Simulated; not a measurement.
# IrRu2: what a guessed cell relaxes into, part 3 of 3

Where does this trial cell of IrRu2 go when cell and atoms are let free?

DFT PBE, scalar-relativistic, plane waves, PAW. The steps go on from the part before.

## (6) Changed: ecutwfc 18.4 Ry, dispersion d3bjatm

input.yaml reads:

```yaml
crystal:
  lattice:
    - [0.0, 2.9344846728, 2.9344846728]
    - [2.9344846728, 0.0, 2.9344846728]
    - [2.9344846728, 2.9344846728, 0.0]
  atoms:
    - { symbol: Ru, position: [0.25, 0.25, 0.25] }
    - { symbol: Ru, position: [0.75, 0.75, 0.75] }
    - { symbol: Ir, position: [0.5, 0.5, 0.5] }
basis:
  ecutwfc: "18.4 Ry"
kpoints:
  mp_grid: { grid: [14, 14, 14] }
hamiltonian:
  xc: pbe
  dispersion: d3bjatm
scf:
  occupations: { method: gaussian, width: 0.1 }
output:
  forces: true
  eigenvalues: true
  stress: true
relax:
  adjacent_minimum: "off"
  f_tol: 0.01
  max_steps: 80
  cell: { stress_tol: 0.05 }
```

Started as:

```sh
> dft run input.yaml --threads 1 --pin off --max-ram 2560MiB --backend cpu --events-out ev --progress --plain --runs-dir out
```

What it wrote:

```text
Warning: basis.ecutwfc = 250.34475346308957 eV is below the records' recommended 420 eV, and the density's cutoff is lower with it unless basis.ecutrho_ratio is high enough to keep the records' density cutoff: compare with a run at a higher cutoff
Warning: RAYON_NUM_THREADS=1 ignored (pool sized by the plan → 1); use --threads N
The last accepted step is kept in <dir> (removed where the run ends without a failure and the disk answers)
Engine: dft, x86_64-unknown-linux-gnu
Pseudopotentials: kind: paw
Pseudopotential: Ru, paw, valence charge 16, recommended cutoff 420 eV (normal), Ru.paw
Pseudopotential: Ir, paw, valence charge 17, recommended cutoff 420 eV (normal), Ir.paw
Functional definition: PBE
  parameter kappa = 0.804
  parameter beta = 0.06672455060314922
  exchange = pbe_x(kappa = kappa, mu = beta*pi^2/3)
  correlation = pbe_c(beta = beta)
Crystal: 3 atoms, lattice volume = 50.539 Å³
Basis set: ecut = 250.34475346308957 eV, 459 PW (Γ), exchange–correlation on 48×48×48 points (8 copies of the dense FFT grid, shifted against one another)
Bands: 30, of which v1, the nominal top of the filled ones, is band 25 counted from 1 (24 counted from 0)
Symmetry: 48 space group operations
Space group: Fm-3m (ITA 225), of the structure as read, at distance tolerance 3.7e-5 Å
k-points: 104 of 2744
Non-local potential: Ru, projectors of the file, l = 0: 3, l = 1: 2, l = 2: 2, l = 3: 1
Non-local potential: Ir, projectors of the file, l = 0: 3, l = 1: 2, l = 2: 2, l = 3: 1
PAW form: soft (Blöchl's): semilocal exchange-correlation on the pseudo side does not see the compensation charge
PAW one-centre angular grid: Ru, 590 points (default); XC on 64 Gauss nodes
PAW one-centre angular grid: Ir, 590 points (default); XC on 64 Gauss nodes
Initial density: superposition of atomic densities (neutral atoms: chi_scale 0, normalization atom), corrected by the library's trained network
Initial wavefunctions: pseudopotential atomic-orbital guess
Functional: x = pbe(κ = 0.804, μ = 0.2195149727645171), c = pbe(β = 0.06672455060314922)
SCF iter   1: F=—  HF=-23687.431431 eV  |F-HF|=—  |Δ(HF+E_count)|=         —  Δρ=4.19e-2  dr2=3.55e-1  ethr=1.77e-3  ⟨swp⟩=4.8  Hψ=10460  notcnv=0
preconditioner: auto → LDOS  [metal: Δε(μ)=0.001 eV  Ē_g=5.399 eV  σ=0.100 eV  W_gap=0.01  n_scr=14 (ndim 8)  ℏωp=26.1 eV  f_vac=0.015  D(μ)=6.76/eV (n_scr^D=112)  β→1.0]
SCF iter   2: F=—  HF=-23687.376977 eV  |F-HF|=—  |Δ(HF+E_count)|=   5.45e-2  Δρ=2.21e-2  dr2=2.00e-1  ethr=7.25e-4  ⟨swp⟩=2.0  Hψ=7044  notcnv=0  defer=28
SCF iter   3: F=—  HF=-23687.313177 eV  |F-HF|=—  |Δ(HF+E_count)|=   6.38e-2  Δρ=2.15e-3  dr2=1.49e-3  ethr=4.08e-4  ⟨swp⟩=3.0  Hψ=6177  notcnv=0  defer=28
SCF iter   4: F=—  HF=-23687.313173 eV  |F-HF|=—  |Δ(HF+E_count)|=   3.78e-6  Δρ=7.19e-4  dr2=4.32e-4  ethr=3.03e-6  ⟨swp⟩=2.0  Hψ=4029  notcnv=0  defer=28
SCF iter   5: F=—  HF=-23687.313136 eV  |F-HF|=—  |Δ(HF+E_count)|=   3.75e-5  Δρ=1.90e-4  dr2=2.21e-5  ethr=8.81e-7  ⟨swp⟩=1.3  Hψ=3169  notcnv=0  defer=28
SCF iter   6: F=—  HF=-23687.313127 eV  |F-HF|=—  |Δ(HF+E_count)|=   8.28e-6  Δρ=2.59e-5  dr2=3.27e-7  ethr=4.52e-8  ⟨swp⟩=2.4  Hψ=4160  notcnv=0  defer=28
SCF iter   7: F=-23687.313127 eV  HF=-23687.313127 eV  |F-HF|=5.20e-10  |Δ(HF+E_count)|=   4.15e-8  Δρ=3.28e-6  dr2=3.21e-9  ethr=2.04e-10  ⟨swp⟩=5.2  Hψ=10553  notcnv=0
SCF 1 converged in 7 iterations: F = -23687.313127 eV  dr2 = 3.21e-9
relax step   1: F+E_penalty+E_count = -23687.31312730 eV  Δ(F+E_penalty+E_count) = +0.000e0 eV  max|allowed force component| = 1.156e-17 eV/Å  Δτ_max = 0.0000 Å  P = -2.711 GPa  Ω = 50.539 Å³  (7 SCF iters, dr2 threshold 1.00e-7 eV, accepted)
Crystal: 3 atoms, lattice volume = 49.341 Å³
Initial density: handed on by an earlier stage of this run
Initial wavefunctions: those handed on with the density
iter 1 solved again at ethr=7.51e-6 eV; its pass at ethr=3.10e-3 eV (dr2=3.68e-3 eV) is discarded
SCF iter   1: F=—  HF=-23687.998147 eV  |F-HF|=—  |Δ(HF+E_count)|=         —  Δρ=4.05e-3  dr2=3.68e-3  ethr=7.51e-6  ⟨swp⟩=1.1  Hψ=13692  notcnv=0
preconditioner: auto → LDOS  [metal: Δε(μ)=0.003 eV  Ē_g=5.508 eV  σ=0.100 eV  W_gap=0.01  n_scr=14 (ndim 8)  ℏωp=26.4 eV  f_vac=0.015  D(μ)=6.79/eV (n_scr^D=112)  β→1.0]
SCF iter   2: F=—  HF=-23687.997483 eV  |F-HF|=—  |Δ(HF+E_count)|=   6.65e-4  Δρ=1.46e-3  dr2=9.76e-4  ethr=7.51e-6  ⟨swp⟩=2.0  Hψ=5667  notcnv=0
SCF iter   3: F=—  HF=-23687.997253 eV  |F-HF|=—  |Δ(HF+E_count)|=   2.29e-4  Δρ=5.36e-4  dr2=1.76e-4  ethr=1.99e-6  ⟨swp⟩=2.3  Hψ=5151  notcnv=0
SCF iter   4: F=—  HF=-23687.997241 eV  |F-HF|=—  |Δ(HF+E_count)|=   1.22e-5  Δρ=2.65e-4  dr2=5.80e-5  ethr=3.60e-7  ⟨swp⟩=1.0  Hψ=3120  notcnv=0
SCF iter   5: F=—  HF=-23687.997235 eV  |F-HF|=—  |Δ(HF+E_count)|=   5.64e-6  Δρ=4.80e-5  dr2=1.58e-6  ethr=1.18e-7  ⟨swp⟩=1.0  Hψ=3120  notcnv=0
SCF iter   6: F=-23687.997235 eV  HF=-23687.997235 eV  |F-HF|=1.04e-8  |Δ(HF+E_count)|=   1.36e-7  Δρ=5.19e-6  dr2=1.88e-8  ethr=6.12e-10  ⟨swp⟩=4.5  Hψ=10558  notcnv=0
SCF 2 converged in 6 iterations: F = -23687.997235 eV  dr2 = 1.88e-8
relax step   2: F+E_penalty+E_count = -23687.99723535 eV  Δ(F+E_penalty+E_count) = -6.841e-1 eV  max|allowed force component| = 4.202e-17 eV/Å  Δτ_max = 0.0000 Å  P = +14.834 GPa  Ω = 49.341 Å³  energy of the carried Pulay correction = +7.291e-1 eV  (6 SCF iters, dr2 threshold 3.00e-7 eV, rejected (line search))
Crystal: 3 atoms, lattice volume = 50.350 Å³
iter 1 solved again at ethr=5.50e-6 eV; its pass at ethr=3.10e-3 eV (dr2=2.69e-3 eV) is discarded
SCF iter   1: F=—  HF=-23687.429207 eV  |F-HF|=—  |Δ(HF+E_count)|=         —  Δρ=3.42e-3  dr2=2.76e-3  ethr=5.50e-6  ⟨swp⟩=1.1  Hψ=13624  notcnv=0
preconditioner: auto → LDOS  [metal: Δε(μ)=0.004 eV  Ē_g=5.375 eV  σ=0.100 eV  W_gap=0.02  n_scr=14 (ndim 8)  ℏωp=26.2 eV  f_vac=0.016  D(μ)=7.01/eV (n_scr^D=112)  β→1.0]
SCF iter   2: F=—  HF=-23687.428724 eV  |F-HF|=—  |Δ(HF+E_count)|=   4.83e-4  Δρ=1.26e-3  dr2=7.52e-4  ethr=5.50e-6  ⟨swp⟩=2.0  Hψ=5666  notcnv=0
SCF iter   3: F=—  HF=-23687.428551 eV  |F-HF|=—  |Δ(HF+E_count)|=   1.73e-4  Δρ=4.65e-4  dr2=1.38e-4  ethr=1.53e-6  ⟨swp⟩=2.5  Hψ=5329  notcnv=0
SCF iter   4: F=—  HF=-23687.428537 eV  |F-HF|=—  |Δ(HF+E_count)|=   1.40e-5  Δρ=2.34e-4  dr2=4.67e-5  ethr=2.82e-7  ⟨swp⟩=1.0  Hψ=3120  notcnv=0
SCF iter   5: F=—  HF=-23687.428531 eV  |F-HF|=—  |Δ(HF+E_count)|=   6.43e-6  Δρ=4.15e-5  dr2=1.23e-6  ethr=9.53e-8  ⟨swp⟩=1.0  Hψ=3120  notcnv=0
SCF iter   6: F=—  HF=-23687.428531 eV  |F-HF|=—  |Δ(HF+E_count)|=   5.14e-8  Δρ=4.96e-6  dr2=1.83e-8  ethr=2.51e-9  ⟨swp⟩=1.9  Hψ=3437  notcnv=0
SCF iter   7: F=—  HF=-23687.428531 eV  |F-HF|=—  |Δ(HF+E_count)|=   3.46e-9  Δρ=3.47e-7  dr2=8.99e-11  ethr=3.74e-11  ⟨swp⟩=2.0  Hψ=4207  notcnv=0
SCF iter   8: F=-23687.428531 eV  HF=-23687.428531 eV  |F-HF|=3.64e-12  |Δ(HF+E_count)|=  2.91e-11  Δρ=9.84e-8  dr2=7.05e-12  ethr=1.00e-12  ⟨swp⟩=5.8  Hψ=13037  notcnv=0
SCF 3 converged in 8 iterations: F = -23687.428531 eV  dr2 = 7.05e-12
relax step   3: F+E_penalty+E_count = -23687.42853061 eV  Δ(F+E_penalty+E_count) = -1.154e-1 eV  max|allowed force component| = 4.626e-17 eV/Å  Δτ_max = 0.0000 Å  P = +0.021 GPa  Ω = 50.350 Å³  energy of the carried Pulay correction = +1.138e-1 eV  (8 SCF iters, accepted)
[... from here on, the SCF cycles and remarks between the steps are left out ...]
relax step   4: F+E_penalty+E_count = -23687.31036367 eV  Δ(F+E_penalty+E_count) = +1.182e-1 eV  max|allowed force component| = 4.626e-17 eV/Å  Δτ_max = 0.0000 Å  P = -2.014 GPa  Ω = 50.350 Å³  stress off target by 2.01e0 GPa  SCF on the basis re-selected at this cell (its energy is not comparable with the rows above)  (7 SCF iters)
relax step   5: F+E_penalty+E_count = -23687.39497598 eV  Δ(F+E_penalty+E_count) = -8.461e-2 eV  max|allowed force component| = 3.855e-17 eV/Å  Δτ_max = 0.0000 Å  P = -0.736 GPa  Ω = 50.211 Å³  energy of the carried Pulay correction = +8.342e-2 eV  (5 SCF iters, dr2 threshold 3.00e-7 eV, accepted)
relax step   6: F+E_penalty+E_count = -23687.44280695 eV  Δ(F+E_penalty+E_count) = -4.783e-2 eV  max|allowed force component| = 4.626e-17 eV/Å  Δτ_max = 0.0000 Å  P = -0.001 GPa  Ω = 50.132 Å³  energy of the carried Pulay correction = +1.311e-1 eV  (5 SCF iters, dr2 threshold 3.00e-7 eV, accepted)
relax step   7: F+E_penalty+E_count = -23687.33841645 eV  Δ(F+E_penalty+E_count) = +1.044e-1 eV  max|allowed force component| = 6.476e-17 eV/Å  Δτ_max = 0.0000 Å  P = -1.191 GPa  Ω = 50.132 Å³  stress off target by 1.19e0 GPa  SCF on the basis re-selected at this cell (its energy is not comparable with the rows above)  (7 SCF iters)
relax step   8: F+E_penalty+E_count = -23687.41604516 eV  Δ(F+E_penalty+E_count) = -7.763e-2 eV  max|allowed force component| = 6.708e-17 eV/Å  Δτ_max = 0.0000 Å  P = -0.335 GPa  Ω = 50.004 Å³  energy of the carried Pulay correction = +7.702e-2 eV  (5 SCF iters, dr2 threshold 3.00e-7 eV, accepted)
relax step   9: F+E_penalty+E_count = -23687.44269206 eV  Δ(F+E_penalty+E_count) = -2.665e-2 eV  max|allowed force component| = 3.084e-17 eV/Å  Δτ_max = 0.0000 Å  P = -0.036 GPa  Ω = 49.959 Å³  energy of the carried Pulay correction = +1.036e-1 eV  (4 SCF iters, dr2 threshold 2.81e-7 eV, accepted)
relax step  10: F+E_penalty+E_count = -23687.32660436 eV  Δ(F+E_penalty+E_count) = +1.161e-1 eV  max|allowed force component| = 4.780e-17 eV/Å  Δτ_max = 0.0000 Å  P = -0.542 GPa  Ω = 49.959 Å³  stress off target by 5.42e-1 GPa  SCF on the basis re-selected at this cell (its energy is not comparable with the rows above)  (8 SCF iters)
relax step  11: F+E_penalty+E_count = -23687.37539458 eV  Δ(F+E_penalty+E_count) = -4.879e-2 eV  max|allowed force component| = 6.785e-17 eV/Å  Δτ_max = 0.0000 Å  P = -0.012 GPa  Ω = 49.879 Å³  energy of the carried Pulay correction = +4.865e-2 eV  (4 SCF iters, dr2 threshold 3.00e-7 eV, accepted)
relax step  12: F+E_penalty+E_count = -23687.31031371 eV  Δ(F+E_penalty+E_count) = +6.508e-2 eV  max|allowed force component| = 7.093e-17 eV/Å  Δτ_max = 0.0000 Å  P = -0.236 GPa  Ω = 49.879 Å³  stress off target by 2.36e-1 GPa  SCF on the basis re-selected at this cell (its energy is not comparable with the rows above)  (6 SCF iters)
relax step  13: F+E_penalty+E_count = -23687.33205488 eV  Δ(F+E_penalty+E_count) = -2.174e-2 eV  max|allowed force component| = 4.549e-17 eV/Å  Δτ_max = 0.0000 Å  P = +0.001 GPa  Ω = 49.843 Å³  energy of the carried Pulay correction = +2.171e-2 eV  (4 SCF iters, dr2 threshold 1.39e-7 eV, accepted)
relax step  14: F+E_penalty+E_count = -23687.32838669 eV  Δ(F+E_penalty+E_count) = +3.668e-3 eV  max|allowed force component| = 4.163e-17 eV/Å  Δτ_max = 0.0000 Å  P = -0.097 GPa  Ω = 49.843 Å³  stress off target by 9.67e-2 GPa  SCF on the basis re-selected at this cell (its energy is not comparable with the rows above)  (6 SCF iters)
relax step  15: F+E_penalty+E_count = -23687.33724380 eV  Δ(F+E_penalty+E_count) = -8.857e-3 eV  max|allowed force component| = 3.238e-17 eV/Å  Δτ_max = 0.0000 Å  P = +0.000 GPa  Ω = 49.828 Å³  energy of the carried Pulay correction = +8.853e-3 eV  (4 SCF iters, dr2 threshold 2.34e-8 eV, accepted)
iter 1 solved again at ethr=8.09e-8 eV; its pass at ethr=3.10e-3 eV (dr2=3.96e-5 eV) is discarded
SCF iter   1: F=—  HF=-23687.337248 eV  |F-HF|=—  |Δ(HF+E_count)|=         —  Δρ=3.24e-6  dr2=8.65e-9  ethr=8.09e-8  ⟨swp⟩=3.3  Hψ=18555  notcnv=0
eigensolver tolerance schedule: the retry pair's looser diagonalisation over-reported the residual by 4582.68 of it (diagonalisation noise at 0.14 of the residual, at the tolerance the schedule requests for it); recorded, not acted on — ethr = c·dr2/N_el stays at c = 1.0e-1
SCF iter   2: F=—  HF=-23687.337244 eV  |F-HF|=—  |Δ(HF+E_count)|=   4.02e-6  Δρ=2.00e-6  dr2=3.15e-9  ethr=1.77e-11  ⟨swp⟩=3.0  Hψ=6636  notcnv=0
SCF iter   3: F=—  HF=-23687.337244 eV  |F-HF|=—  |Δ(HF+E_count)|=  2.62e-10  Δρ=1.15e-6  dr2=7.21e-10  ethr=6.43e-12  ⟨swp⟩=2.1  Hψ=4498  notcnv=0
SCF iter   4: F=-23687.337244 eV  HF=-23687.337244 eV  |F-HF|=1.09e-11  |Δ(HF+E_count)|=  1.24e-10  Δρ=2.19e-7  dr2=2.54e-11  ethr=1.00e-12  ⟨swp⟩=4.2  Hψ=14859  notcnv=0
SCF 16 converged in 4 iterations: F = -23687.337244 eV  dr2 = 2.54e-11
relax step  16: F+E_penalty+E_count = -23687.33724381 eV  Δ(F+E_penalty+E_count) = -6.501e-9 eV  max|allowed force component| = 3.084e-17 eV/Å  Δτ_max = 0.0000 Å  P = -0.039 GPa  Ω = 49.828 Å³  stress off target by 3.93e-2 GPa  SCF on the basis re-selected at this cell (its energy is not comparable with the rows above)  (4 SCF iters)
basis re-selected at this cell: Δ(F+E_penalty+E_count) = -6.501e-9 eV, ΔP = -0.039 GPa vs the last step (what re-selecting the basis moved, of the pressure what is left beyond the Pulay correction that the steps carried, after the strain that the cell walked since its last selection, with what the two solves' SCF thresholds leave and, on support functions, any second-order correction that the steps lacked; it is no measure of the basis error at this ecutwfc). This SCF's stress stands 3.93e-2 GPa from its target on what of the cell is left free (relax.cell.stress_tol is 5.00e-2 GPa) and its largest allowed force component is 3.08e-17 eV/Å (relax.f_tol is 1.00e-2 eV/Å): within both
SCF converged after 4 iterations
Free energy (F): -23687.337244 eV
Harris-Foulkes:  -23687.337244 eV  (|F-HF|=1.09e-11)
Internal energy: -23687.303590 eV  (E = F + TS)
E sigma→0 (E₀):  -23687.320417 eV
Entropy (-TS):   -0.033654 eV (-11.218 meV/atom)
Fermi energy:    19.407339 eV
--- Per-component energies (eV) ---
  E_band       = -429.715402
  E_kinetic    = 1665.450604
  E_local      = -4638.129815  (includes V_loc(G=0)·N_el)
  E_nonlocal   = 738.655235
  E_hartree    = 1626.702254
  E_xc         = -650.289360
  E_vxc        = -780.048810  (∫ρ·V_xc dr)
  E_paw        = -16138.521111  (= ΣΔE_a)
  E_vpaw       = -669.047097  (= ΣTr[D̂ρ^β])
  E_aug_tail   = -0.000149  (compensation charges beyond the density's cutoff)
  E_ewald      = -6289.692010
  E_disp       = -1.479237  (pairwise vdW)
  E_smearing   = -0.033654  (= −TS)
  E_closure    = 0.000000  (closes the sum)
  Σ components = -23687.337244   (vs F -23687.337244, Δ=0.00e0)
--- Forces (eV/Å), atoms counted from 1 ---
  atom   1  Ru     0.00000000     0.00000000    -0.00000000
  atom   2  Ru    -0.00000000    -0.00000000    -0.00000000
  atom   3  Ir     0.00000000    -0.00000000    -0.00000000
  max |Σ_I F_I| component: 3.70e-17 eV/Å
--- Stress (GPa, compression-positive) ---
       -0.039289       0.000000      -0.000000
        0.000000      -0.039289       0.000000
        0.000000       0.000000      -0.039289
  P = ⅓ Tr σ = -0.0393 GPa (-0.393 kbar)
--- Band table (eV; the first three rows and the last of 104) ---
  k-point 0: bands = ["-74.3076", "-53.7760", "-53.7109", "-30.8914", "-30.8914", "-30.8914", "-23.6371", "-23.6371", "-23.6371", "-23.5383", "-23.5383", "-23.5383", "11.4343", "13.5827", "13.5827", "15.1441", "15.1441", "15.1441", "15.8620", "15.8620", "15.8620", "19.4235", "19.4235", "19.9801", "19.9801", "19.9801", "20.5782", "20.5782", "27.6517", "30.2006"]
  k-point 1: bands = ["-74.3071", "-53.7738", "-53.7117", "-30.8819", "-30.8819", "-30.8615", "-23.6325", "-23.6325", "-23.6289", "-23.5216", "-23.5216", "-23.4825", "11.5173", "13.6244", "13.6244", "15.0806", "15.1382", "15.1382", "15.9358", "15.9358", "16.0050", "19.4516", "19.4516", "19.8586", "19.8990", "19.8990", "20.6098", "20.6098", "27.7093", "29.1890"]
  k-point 2: bands = ["-74.3075", "-53.7710", "-53.7158", "-30.9059", "-30.8844", "-30.8844", "-23.6921", "-23.6437", "-23.6437", "-23.5090", "-23.5090", "-23.5023", "11.7572", "13.7308", "13.7308", "14.7851", "15.0321", "15.0321", "16.0993", "16.0993", "16.2208", "19.3381", "19.3381", "19.4537", "19.6698", "19.6698", "20.5742", "20.5742", "27.2265", "28.2445"]
  k-point 103: bands = ["-74.3078", "-53.7459", "-53.7415", "-30.9065", "-30.9059", "-30.8999", "-23.7394", "-23.6972", "-23.6029", "-23.5543", "-23.4805", "-23.4749", "13.7577", "13.9308", "13.9680", "14.3846", "14.7010", "16.0516", "16.5652", "16.8309", "17.0704", "17.6845", "18.5854", "18.6490", "19.7894", "20.1069", "20.8576", "21.1368", "21.3368", "22.4879"]
--- Relaxed structure (10 steps of the walk, 9 accepted, 6 SCFs on fresh bases) ---
  F+E_penalty+E_count = -23687.33724381 eV   max|allowed force component| = 3.084e-17 eV/Å   (the final SCF, on the basis selected at the relaxed cell)
  cell:  # Å, volume = 49.8281 Å³
    - [-4.394758364804371e-34, 2.9206635926501683, 2.9206635926501683]
    - [2.9206635926501683, -2.1719023303785524e-33, 2.9206635926501683]
    - [2.9206635926501683, 2.9206635926501683, -1.5349808249097963e-33]
  atoms:
    - { symbol: Ru, position: [0.25, 0.25, 0.25] }
    - { symbol: Ru, position: [0.75, 0.75, 0.75] }
    - { symbol: Ir, position: [0.5, 0.5, 0.5] }
```

Run time: 34 s. Hardware: 1 thread of Intel Xeon Gold 6455B (Sapphire Rapids), shared host; peak memory 0.4 GiB.

```csv
run,ending,energy change,pressure (GPa),gap (eV),force (eV/Å),cycles,time
step 5,converged,0,0.0,0.00,0.00,-,14 s
variant,converged,+1.04 eV/atom (dispersion and other settings together),0.0,0.00,0.00,-,34 s
```

Changing the cutoff and dispersion term moves the energy by +1.04 eV/atom, and the final volume goes from 50.59 to 49.83 Å³. The log warns that the cutoff is under what these potentials recommend, so the shift holds truncation error. Cost: 34 s against 14 s.

## (7) Results

The summary covers parts 1 to 3. Changes of volume or cell count from the first structure of part 1.

```
                              quantity                                                                      value
symmetry at the end (tolerance 0.05 Å)                                                space group Fm-3m (No. 225)
                     conventional cell  a = 5.871 Å, b = 5.871 Å, c = 5.871 Å, α = 90.00°, β = 90.00°, γ = 90.00°
                                volume                                                              16.86 Å³/atom
              energy over the elements                                                              +0.75 eV/atom
                       gap on the mesh                                                               none (metal)
```

In words: The space group Fm-3m (No. 225) is kept, and the volume per atom grows by 10.7 % from the first guess. The formation energy is positive, so the separate elements lie lower. No finished test with a distortion of lower symmetry is shown, so the end may be a saddle point. The runs treat Ir without spin-orbit coupling. Other magnetic orders were not searched.
